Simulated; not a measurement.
# Li2Be: structure types compared, part 2 of 4

2 trial structures of Li2Be are relaxed, then compared.

DFT PBE, scalar-relativistic, plane waves, PAW. The steps go on from the part before.

## (4) Relaxing cell and atoms (candidate A)

Contents of input.yaml:

```yaml
crystal:
  lattice:
    - [4.2618827165, 0.0, 0.0]
    - [-2.1309413582, 3.6908987004, 0.0]
    - [0.0, 0.0, 2.4284662438]
  atoms:
    - { symbol: Li, position: [0.3333333333, 0.6666666667, 0.5] }
    - { symbol: Li, position: [0.6666666667, 0.3333333333, 0.5] }
    - { symbol: Be, position: [0.0, 0.0, 0.0] }
basis:
  ecutwfc: 420
kpoints:
  mp_grid: { grid: [12, 12, 18] }
hamiltonian:
  xc: pbe
scf:
  occupations: { method: gaussian, width: 0.1 }
output:
  forces: true
  stress: true
  eigenvalues: true
  write_density: true
  write_potential: true
  elf: true
  volumetric_format: npy
relax:
  adjacent_minimum: "off"
  f_tol: 0.01
  max_steps: 80
  cell: { stress_tol: 0.05 }
```

Launch:

```bash
> dft run input.yaml --threads 1 --pin off --max-ram 2560MiB --backend cpu --events-out ev --progress --plain --runs-dir out
```

Log:

```text
Warning: RAYON_NUM_THREADS=1 ignored (pool sized by the plan → 1); use --threads N
Engine: dft, aarch64-unknown-linux-gnu
Pseudopotentials: kind: paw
Pseudopotential: Li, paw, valence charge 3, recommended cutoff 420 eV (normal), Li.paw
Pseudopotential: Be, paw, valence charge 2, recommended cutoff 420 eV (normal), Be.paw
Functional definition: PBE
  parameter kappa = 0.804
  parameter beta = 0.06672455060314922
  exchange = pbe_x(kappa = kappa, mu = beta*pi^2/3)
  correlation = pbe_c(beta = beta)
Crystal: 3 atoms, lattice volume = 38.200 Å³
Basis set: ecut = 420 eV, 735 PW (Γ), exchange–correlation on 60×60×36 points (8 copies of the dense FFT grid, shifted against one another)
Bands: 8, of which v1, the nominal top of the filled ones, is band 4 counted from 1 (3 counted from 0)
Symmetry: 24 space group operations
Space group: P6/mmm (ITA 191), of the structure as read, at distance tolerance 3.4e-5 Å
k-points: 190 of 2592
Non-local potential: Li, projectors of the file, l = 0: 3, l = 1: 2, l = 2: 1
Non-local potential: Be, projectors of the file, l = 0: 2, l = 1: 2, l = 2: 1
PAW form: soft (Blöchl's): semilocal exchange-correlation on the pseudo side does not see the compensation charge
PAW one-centre angular grid: Li, 110 points (default); XC on 64 Gauss nodes
PAW one-centre angular grid: Be, 110 points (default); XC on 64 Gauss nodes
Initial density: superposition of atomic densities (neutral atoms: chi_scale 0, normalization atom), corrected by the library's trained network
Initial wavefunctions: pseudopotential atomic-orbital guess
Functional: x = pbe(κ = 0.804, μ = 0.2195149727645171), c = pbe(β = 0.06672455060314922)
SCF iter   1: F=—  HF=-501.461219 eV  |F-HF|=—  |Δ(HF+E_count)|=         —  Δρ=1.15e-3  dr2=7.81e-4  ethr=1.77e-3  ⟨swp⟩=5.0  Hψ=10813  notcnv=0
preconditioner: auto → none  [metal: Δε(μ)=0.021 eV  Ē_g=7.153 eV  σ=0.100 eV  W_gap=0.12  n_scr=6 (ndim 8)  ℏωp=12.0 eV  f_vac=0.000  D(μ)=1.23/eV (n_scr^D=6)  sad-step TF]
SCF iter   2: F=—  HF=-501.461039 eV  |F-HF|=—  |Δ(HF+E_count)|=   1.80e-4  Δρ=7.25e-4  dr2=3.09e-4  ethr=9.76e-6  ⟨swp⟩=1.0  Hψ=3040  notcnv=0
SCF iter   3: F=—  HF=-501.460995 eV  |F-HF|=—  |Δ(HF+E_count)|=   4.39e-5  Δρ=5.84e-5  dr2=2.60e-6  ethr=3.86e-6  ⟨swp⟩=2.0  Hψ=1821  notcnv=0
SCF iter   4: F=—  HF=-501.460991 eV  |F-HF|=—  |Δ(HF+E_count)|=   4.16e-6  Δρ=2.34e-5  dr2=5.30e-7  ethr=3.26e-8  ⟨swp⟩=2.0  Hψ=1851  notcnv=0
iter 5 did not close the SCF: its close was put off for the readings that it lacked (scf_convergence_deferred on its scf_iter line)
SCF iter   5: F=-501.460991 eV  HF=-501.460991 eV  |F-HF|=3.12e-8  |Δ(HF+E_count)|=   1.48e-7  Δρ=7.28e-6  dr2=5.12e-8  ethr=6.63e-9  ⟨swp⟩=1.5  Hψ=1635  notcnv=0
SCF iter   6: F=-501.460991 eV  HF=-501.460991 eV  |F-HF|=9.33e-10  |Δ(HF+E_count)|=   1.39e-8  Δρ=1.25e-6  dr2=1.51e-9  ethr=6.40e-10  ⟨swp⟩=4.8  Hψ=6787  notcnv=0
SCF 1 converged in 6 iterations: F = -501.460991 eV  dr2 = 1.51e-9
relax step   1: F+E_penalty+E_count = -501.46099075 eV  Δ(F+E_penalty+E_count) = +0.000e0 eV  max|allowed force component| = 2.776e-17 eV/Å  Δτ_max = 0.0000 Å  P = +0.245 GPa  Ω = 38.200 Å³  (6 SCF iters, dr2 threshold 1.00e-7 eV, accepted)
Crystal: 3 atoms, lattice volume = 38.606 Å³
Basis set: ecut = 420 eV, 745 PW (Γ), exchange–correlation on 60×60×36 points (8 copies of the dense FFT grid, shifted against one another)
Initial density: handed on by an earlier stage of this run
Initial wavefunctions: those handed on with the density
iter 1 solved again at ethr=3.18e-6 eV; its pass at ethr=3.10e-3 eV (dr2=2.55e-4 eV) is discarded
SCF iter   1: F=—  HF=-501.476585 eV  |F-HF|=—  |Δ(HF+E_count)|=         —  Δρ=6.35e-4  dr2=2.75e-4  ethr=3.18e-6  ⟨swp⟩=1.7  Hψ=13287  notcnv=0
preconditioner: auto → none  [metal: Δε(μ)=0.009 eV  Ē_g=7.098 eV  σ=0.100 eV  W_gap=0.05  n_scr=6 (ndim 8)  ℏωp=12.0 eV  f_vac=0.000  D(μ)=0.99/eV (n_scr^D=6)]
SCF iter   2: F=—  HF=-501.476559 eV  |F-HF|=—  |Δ(HF+E_count)|=   2.68e-5  Δρ=2.72e-4  dr2=2.65e-5  ethr=3.18e-6  ⟨swp⟩=1.9  Hψ=1812  notcnv=0
SCF iter   3: F=—  HF=-501.476569 eV  |F-HF|=—  |Δ(HF+E_count)|=   1.04e-5  Δρ=1.13e-4  dr2=4.69e-6  ethr=3.32e-7  ⟨swp⟩=1.0  Hψ=1523  notcnv=0
SCF iter   4: F=-501.476572 eV  HF=-501.476572 eV  |F-HF|=1.46e-9  |Δ(HF+E_count)|=   2.50e-6  Δρ=2.40e-6  dr2=1.22e-9  ethr=3.75e-9  ⟨swp⟩=5.3  Hψ=7278  notcnv=0
SCF 2 converged in 4 iterations: F = -501.476572 eV  dr2 = 1.22e-9
relax step   2: F+E_penalty+E_count = -501.47657153 eV  Δ(F+E_penalty+E_count) = -1.558e-2 eV  max|allowed force component| = 3.238e-17 eV/Å  Δτ_max = 0.0000 Å  P = -0.154 GPa  Ω = 38.606 Å³  energy of the carried Pulay correction = -1.889e-5 eV  (4 SCF iters, dr2 threshold 3.00e-7 eV, accepted)
Crystal: 3 atoms, lattice volume = 38.345 Å³
Basis set: ecut = 420 eV, 769 PW (Γ), exchange–correlation on 60×60×36 points (8 copies of the dense FFT grid, shifted against one another)
iter 1 solved again at ethr=1.82e-5 eV; its pass at ethr=3.10e-3 eV (dr2=1.46e-3 eV) is discarded
SCF iter   1: F=—  HF=-501.479027 eV  |F-HF|=—  |Δ(HF+E_count)|=         —  Δρ=1.27e-3  dr2=1.51e-3  ethr=1.82e-5  ⟨swp⟩=1.6  Hψ=13264  notcnv=0
preconditioner: auto → none  [metal: Δε(μ)=0.028 eV  Ē_g=7.122 eV  σ=0.100 eV  W_gap=0.16  n_scr=6 (ndim 8)  ℏωp=12.0 eV  f_vac=0.000  D(μ)=0.77/eV (n_scr^D=6)]
SCF iter   2: F=—  HF=-501.478579 eV  |F-HF|=—  |Δ(HF+E_count)|=   4.48e-4  Δρ=2.82e-4  dr2=2.59e-5  ethr=1.82e-5  ⟨swp⟩=2.0  Hψ=1819  notcnv=0
SCF iter   3: F=—  HF=-501.478590 eV  |F-HF|=—  |Δ(HF+E_count)|=   1.10e-5  Δρ=1.46e-4  dr2=6.21e-6  ethr=3.24e-7  ⟨swp⟩=1.5  Hψ=1668  notcnv=0
SCF iter   4: F=—  HF=-501.478592 eV  |F-HF|=—  |Δ(HF+E_count)|=   2.29e-6  Δρ=6.28e-5  dr2=1.16e-6  ethr=7.76e-8  ⟨swp⟩=1.0  Hψ=1520  notcnv=0
SCF iter   5: F=-501.478593 eV  HF=-501.478593 eV  |F-HF|=1.79e-8  |Δ(HF+E_count)|=   3.86e-7  Δρ=1.41e-5  dr2=5.74e-8  ethr=3.75e-9  ⟨swp⟩=8.0  Hψ=9699  notcnv=0
SCF 3 converged in 5 iterations: F = -501.478593 eV  dr2 = 5.74e-8
relax step   3: F+E_penalty+E_count = -501.47859260 eV  Δ(F+E_penalty+E_count) = -2.021e-3 eV  max|allowed force component| = 2.776e-17 eV/Å  Δτ_max = 0.0000 Å  P = +0.110 GPa  Ω = 38.345 Å³  energy of the carried Pulay correction = -2.469e-8 eV  (5 SCF iters, dr2 threshold 3.00e-7 eV, accepted)
Crystal: 3 atoms, lattice volume = 38.424 Å³
iter 1 solved again at ethr=1.90e-6 eV; its pass at ethr=3.10e-3 eV (dr2=1.52e-4 eV) is discarded
SCF iter   1: F=—  HF=-501.479274 eV  |F-HF|=—  |Δ(HF+E_count)|=         —  Δρ=4.02e-4  dr2=1.52e-4  ethr=1.90e-6  ⟨swp⟩=2.7  Hψ=12640  notcnv=0
preconditioner: auto → none  [metal: Δε(μ)=0.026 eV  Ē_g=7.108 eV  σ=0.100 eV  W_gap=0.15  n_scr=6 (ndim 8)  ℏωp=12.0 eV  f_vac=0.000  D(μ)=0.78/eV (n_scr^D=6)]
SCF iter   2: F=—  HF=-501.479234 eV  |F-HF|=—  |Δ(HF+E_count)|=   4.00e-5  Δρ=8.35e-5  dr2=2.25e-6  ethr=1.90e-6  ⟨swp⟩=2.0  Hψ=1816  notcnv=0
SCF iter   3: F=—  HF=-501.479235 eV  |F-HF|=—  |Δ(HF+E_count)|=   2.12e-7  Δρ=4.29e-5  dr2=5.31e-7  ethr=3.75e-9  ⟨swp⟩=8.2  Hψ=9738  notcnv=0
SCF iter   4: F=-501.479235 eV  HF=-501.479235 eV  |F-HF|=2.25e-8  |Δ(HF+E_count)|=   1.46e-7  Δρ=1.82e-5  dr2=9.77e-8  ethr=3.75e-9  ⟨swp⟩=6.5  Hψ=6159  notcnv=0
SCF 4 converged in 4 iterations: F = -501.479235 eV  dr2 = 9.77e-8
relax step   4: F+E_penalty+E_count = -501.47923476 eV  Δ(F+E_penalty+E_count) = -6.422e-4 eV  max|allowed force component| = 5.397e-17 eV/Å  Δτ_max = 0.0000 Å  P = +0.025 GPa  Ω = 38.424 Å³  energy of the carried Pulay correction = -5.680e-6 eV  (4 SCF iters, dr2 threshold 3.00e-7 eV, accepted)
Crystal: 3 atoms, lattice volume = 38.448 Å³
iter 1 solved again at ethr=3.74e-8 eV; its pass at ethr=3.10e-3 eV (dr2=2.99e-6 eV) is discarded
SCF iter   1: F=—  HF=-501.479236 eV  |F-HF|=—  |Δ(HF+E_count)|=         —  Δρ=6.26e-5  dr2=2.99e-6  ethr=3.74e-8  ⟨swp⟩=2.1  Hψ=12212  notcnv=0
preconditioner: auto → none  [metal: Δε(μ)=0.022 eV  Ē_g=7.108 eV  σ=0.100 eV  W_gap=0.12  n_scr=6 (ndim 8)  ℏωp=12.0 eV  f_vac=0.000  D(μ)=0.79/eV (n_scr^D=6)]
SCF iter   2: F=—  HF=-501.479242 eV  |F-HF|=—  |Δ(HF+E_count)|=   5.53e-6  Δρ=1.94e-5  dr2=1.11e-7  ethr=3.74e-8  ⟨swp⟩=2.0  Hψ=1818  notcnv=0
SCF iter   3: F=—  HF=-501.479242 eV  |F-HF|=—  |Δ(HF+E_count)|=   1.74e-8  Δρ=9.48e-6  dr2=2.53e-8  ethr=2.33e-10  ⟨swp⟩=6.0  Hψ=5776  notcnv=0
SCF iter   4: F=-501.479242 eV  HF=-501.479242 eV  |F-HF|=2.19e-11  |Δ(HF+E_count)|=   8.41e-9  Δρ=3.14e-7  dr2=2.78e-11  ethr=2.33e-10  ⟨swp⟩=6.0  Hψ=5719  notcnv=0
SCF 5 converged in 4 iterations: F = -501.479242 eV  dr2 = 2.78e-11
relax step   5: F+E_penalty+E_count = -501.47924176 eV  Δ(F+E_penalty+E_count) = -6.996e-6 eV  max|allowed force component| = 7.093e-17 eV/Å  Δτ_max = 0.0000 Å  P = +0.002 GPa  Ω = 38.448 Å³  energy of the carried Pulay correction = -7.166e-6 eV  (4 SCF iters, accepted)
Basis set: ecut = 420 eV, 745 PW (Γ), exchange–correlation on 60×60×32 points (8 copies of the dense FFT grid, shifted against one another)
Initial wavefunctions: pseudopotential atomic-orbital guess (no wavefunctions were taken with the density)
iter 1 solved again at ethr=4.20e-8 eV; its pass at ethr=3.10e-3 eV (dr2=3.36e-6 eV) is discarded
SCF iter   1: F=—  HF=-501.479197 eV  |F-HF|=—  |Δ(HF+E_count)|=         —  Δρ=9.16e-5  dr2=7.62e-8  ethr=4.20e-8  ⟨swp⟩=2.1  Hψ=14472  notcnv=0
preconditioner: auto → none  [metal: Δε(μ)=0.023 eV  Ē_g=7.108 eV  σ=0.100 eV  W_gap=0.13  n_scr=6 (ndim 8)  ℏωp=12.0 eV  f_vac=0.000  D(μ)=0.79/eV (n_scr^D=6)]
SCF iter   2: F=—  HF=-501.479252 eV  |F-HF|=—  |Δ(HF+E_count)|=   5.50e-5  Δρ=4.58e-5  dr2=1.91e-8  ethr=9.52e-10  ⟨swp⟩=2.0  Hψ=2290  notcnv=0
SCF iter   3: F=—  HF=-501.479256 eV  |F-HF|=—  |Δ(HF+E_count)|=   4.36e-6  Δρ=4.12e-6  dr2=1.14e-9  ethr=2.39e-10  ⟨swp⟩=2.8  Hψ=2298  notcnv=0
SCF iter   4: F=—  HF=-501.479256 eV  |F-HF|=—  |Δ(HF+E_count)|=   3.30e-8  Δρ=3.23e-7  dr2=3.21e-11  ethr=1.42e-11  ⟨swp⟩=2.0  Hψ=1880  notcnv=0
SCF iter   5: F=-501.479256 eV  HF=-501.479256 eV  |F-HF|=3.98e-12  |Δ(HF+E_count)|=  9.44e-11  Δρ=8.24e-8  dr2=1.53e-12  ethr=1.00e-12  ⟨swp⟩=4.2  Hψ=4603  notcnv=0
SCF 6 converged in 5 iterations: F = -501.479256 eV  dr2 = 1.53e-12
relax step   6: F+E_penalty+E_count = -501.47925636 eV  Δ(F+E_penalty+E_count) = -1.460e-5 eV  max|allowed force component| = 5.551e-17 eV/Å  Δτ_max = 0.0000 Å  P = +0.003 GPa  Ω = 38.448 Å³  stress off target by 3.36e-3 GPa  SCF on the basis re-selected at this cell (its energy is not comparable with the rows above)  (5 SCF iters)
basis re-selected at this cell: Δ(F+E_penalty+E_count) = -1.460e-5 eV, ΔP = +0.001 GPa vs the last step (what re-selecting the basis moved, of the pressure what is left beyond the Pulay correction that the steps carried, after the strain that the cell walked since its last selection, with what the two solves' SCF thresholds leave and, on support functions, any second-order correction that the steps lacked; it is no measure of the basis error at this ecutwfc). The dense FFT grid was sized anew with the basis: this SCF ran on 30×30×16 points, the steps before it on 30×30×18, so part of this shift can come from that change (see relax.cell in the input reference). This SCF's stress stands 3.36e-3 GPa from its target on what of the cell is left free (relax.cell.stress_tol is 5.00e-2 GPa) and its largest allowed force component is 5.55e-17 eV/Å (relax.f_tol is 1.00e-2 eV/Å): within both
SCF converged after 5 iterations
Free energy (F): -501.479256 eV
Harris-Foulkes:  -501.479256 eV  (|F-HF|=3.98e-12)
Internal energy: -501.475307 eV  (E = F + TS)
E sigma→0 (E₀):  -501.477282 eV
Entropy (-TS):   -0.003949 eV (-1.316 meV/atom)
Fermi energy:    2.907160 eV
--- Per-component energies (eV) ---
  E_band       = -169.008114
  E_kinetic    = 61.696083
  E_local      = -242.098957  (includes V_loc(G=0)·N_el)
  E_nonlocal   = -61.608378
  E_hartree    = 72.986820
  E_xc         = -39.540324
  E_vxc        = -46.277332  (∫ρ·V_xc dr)
  E_paw        = -101.576969  (= ΣΔE_a)
  E_vpaw       = -26.693221  (= ΣTr[D̂ρ^β])
  E_aug_tail   = 0.000047  (compensation charges beyond the density's cutoff)
  E_ewald      = -191.333629
  E_smearing   = -0.003949  (= −TS)
  E_closure    = 0.000000  (closes the sum)
  Σ components = -501.479256   (vs F -501.479256, Δ=0.00e0)
--- Forces (eV/Å), atoms counted from 1 ---
  atom   1  Li     0.00000000     0.00000000     0.00000000
  atom   2  Li    -0.00000000    -0.00000000     0.00000000
  atom   3  Be    -0.00000000     0.00000000     0.00000000
  max |Σ_I F_I| component: 4.63e-18 eV/Å
--- Stress (GPa, compression-positive) ---
        0.002372       0.000000       0.000000
        0.000000       0.002372       0.000000
        0.000000       0.000000       0.003359
  P = ⅓ Tr σ = 0.0027 GPa (0.027 kbar)
--- Band table (eV; the first three rows and the last of 190) ---
  k-point 0: bands = ["-42.9599", "-42.8822", "-2.8271", "3.7296", "3.7296", "5.3034", "5.3034", "8.1087"]
  k-point 1: bands = ["-42.9571", "-42.8798", "-2.7671", "3.8096", "3.8096", "5.3856", "5.3856", "8.0655"]
  k-point 2: bands = ["-42.9492", "-42.8726", "-2.5871", "4.0492", "4.0492", "5.6320", "5.6320", "7.9171"]
  k-point 189: bands = ["-42.8337", "-42.8337", "2.4064", "4.3184", "4.3184", "5.8527", "8.3294", "8.3294"]
--- Relaxed structure (5 steps of the walk, 5 accepted, 1 SCFs on fresh bases) ---
  F+E_penalty+E_count = -501.47925636 eV   max|allowed force component| = 5.551e-17 eV/Å   (the final SCF, on the basis selected at the relaxed cell)
  cell:  # Å, volume = 38.4475 Å³
    - [4.34482903382888, -2.942951135267836e-11, 0.0]
    - [-2.172414516888954, 3.7627323184107238, 0.0]
    - [0.0, 0.0, 2.351755263823153]
  atoms:
    - { symbol: Li, position: [0.33333333333333337, 0.6666666666666667, 0.49999999999999994] }
    - { symbol: Li, position: [0.6666666666666666, 0.33333333333333337, 0.49999999999999994] }
    - { symbol: Be, position: [-3.6928576672703436e-36, 6.667510230515038e-35, 0.0] }
```

Run time: 20 s. Hardware: 1 thread of Arm Neoverse V2, shared host; peak memory 0.36 GiB.

The steps of the relaxation:

```
step  energy from step 1 (eV/cell)  largest force component (eV/Å)  pressure (GPa)  volume (Å³)
   1                        0.0000                          0.0000            0.24        38.20
   2                       -0.0156                          0.0000           -0.15        38.61
   3                       -0.0176                          0.0000            0.11        38.34
   4                       -0.0182                          0.0000            0.03        38.42
   5                       -0.0183                          0.0000            0.00        38.45
   6                       -0.0183                          0.0000            0.00        38.45
```

Step 1 is the start. Step 6 repeats the geometry before it on a plane-wave basis chosen anew for that cell, so its energy need not be comparable with the rows above.

|  | before | after | change |
| --- | --- | --- | --- |
| a (Å) | 4.262 | 4.345 | +1.9 % |
| b (Å) | 4.262 | 4.345 | +1.9 % |
| c (Å) | 2.428 | 2.352 | -3.2 % |
| volume (Å³/atom) | 12.73 | 12.82 | +0.6 % |
| shortest distance (Å) | 2.428 | 2.352 | -3.2 % |
| space group (0.01 Å) | P6/mmm | P6/mmm | same |

Forces and stress were held to the start's 24 operations: a distortion of lower symmetry was not tested.

Density in a lattice plane of the grid's cell (edges 4.34 and 4.34 Å, at 0.500 of the third edge), which holds Li.

Values in e/Å³, 12 rows by 12 columns:
```
0.21 0.18 0.14 0.11 0.09 0.08 0.08 0.09 0.11 0.14 0.18 0.21
0.17 0.14 0.11 0.10 0.16 0.34 0.12 0.09 0.11 0.14 0.17 0.18
0.13 0.11 0.10 0.53 3.29 3.05 0.23 0.09 0.11 0.13 0.14 0.14
0.10 0.09 0.16 3.29 8.32 3.28 0.12 0.09 0.10 0.11 0.11 0.11
0.08 0.08 0.34 3.05 3.28 0.36 0.08 0.08 0.09 0.09 0.09 0.09
0.07 0.08 0.12 0.23 0.12 0.08 0.07 0.08 0.12 0.23 0.12 0.08
0.08 0.09 0.09 0.09 0.09 0.08 0.08 0.36 3.28 3.05 0.34 0.08
0.10 0.11 0.11 0.11 0.10 0.09 0.12 3.28 8.32 3.29 0.16 0.09
0.13 0.14 0.14 0.13 0.11 0.09 0.23 3.05 3.29 0.53 0.10 0.11
0.17 0.18 0.17 0.14 0.11 0.09 0.12 0.34 0.16 0.10 0.11 0.14
0.21 0.21 0.18 0.14 0.11 0.09 0.08 0.08 0.09 0.11 0.14 0.18
0.23 0.21 0.17 0.13 0.10 0.08 0.07 0.08 0.10 0.13 0.17 0.21
```
Columns run along the first of these edges and rows up along the second, over one cell in 12 and 12 even steps from the bottom left corner. Atoms in the plane (fractional): Li at (0.33, 0.67), Li at (0.67, 0.33).

ELF in the same plane.

Values, 12 rows by 12 columns:
```
0.80 0.77 0.73 0.59 0.26 0.09 0.07 0.27 0.60 0.73 0.77 0.79
0.76 0.73 0.57 0.17 0.06 0.15 0.04 0.14 0.59 0.73 0.76 0.77
0.71 0.59 0.17 0.20 0.78 0.84 0.07 0.15 0.59 0.70 0.73 0.73
0.57 0.26 0.06 0.78 0.98 0.82 0.01 0.26 0.56 0.59 0.59 0.60
0.35 0.09 0.15 0.84 0.82 0.17 0.08 0.33 0.26 0.15 0.14 0.27
0.23 0.07 0.04 0.07 0.01 0.08 0.24 0.08 0.01 0.07 0.04 0.07
0.35 0.27 0.14 0.15 0.26 0.33 0.08 0.17 0.82 0.84 0.15 0.09
0.57 0.60 0.59 0.59 0.56 0.26 0.01 0.82 0.98 0.78 0.06 0.26
0.71 0.73 0.73 0.70 0.59 0.15 0.07 0.84 0.78 0.20 0.17 0.59
0.76 0.77 0.76 0.73 0.59 0.14 0.04 0.15 0.06 0.17 0.57 0.73
0.80 0.79 0.77 0.73 0.60 0.27 0.07 0.09 0.26 0.59 0.73 0.77
0.81 0.80 0.76 0.71 0.57 0.35 0.23 0.35 0.57 0.71 0.76 0.80
```
Columns run along the first of these edges and rows up along the second, over one cell in 12 and 12 even steps from the bottom left corner. Atoms in the plane (fractional): Li at (0.33, 0.67), Li at (0.67, 0.33).

Both are smooth fields of the valence electrons: close to the nuclei they are not physical.

The highest ELF values outside the cores: 0.81 on the Be–Be line, 1.2 Å from Be.

## (5) Candidate B: random cell with space group Pba2 (No. 32)

Symmetry: Pba2, No. 32, orthorhombic system. Conventional cell: a = 4.001 Å, b = 4.879 Å, c = 3.582 Å, α = 90.00°, β = 90.00°, γ = 90.00°. Li (site symmetry 1) has 1 Be at 1.57 Å as nearest neighbours. Be (site symmetry 2) is surrounded by 2 Li at 1.57 Å.

```cif
data_structure
_symmetry_space_group_name_H-M 'P 1'
_symmetry_Int_Tables_number 1
_cell_length_a 4.0005
_cell_length_b 4.8786
_cell_length_c 3.5819
_cell_angle_alpha 90.000
_cell_angle_beta 90.000
_cell_angle_gamma 90.000
_cell_volume 69.91
loop_
_atom_site_label
_atom_site_type_symbol
_atom_site_fract_x
_atom_site_fract_y
_atom_site_fract_z
_atom_site_occupancy
Li1 Li 0.75000 0.16667 0.75000 1
Li2 Li 0.25000 0.33333 0.75000 1
Li3 Li 0.75000 0.66667 0.75000 1
Li4 Li 0.25000 0.83333 0.75000 1
Be1 Be 0.00000 0.00000 0.50000 1
Be2 Be 0.50000 0.50000 0.50000 1
```

(Continued in part 3 of 4.)
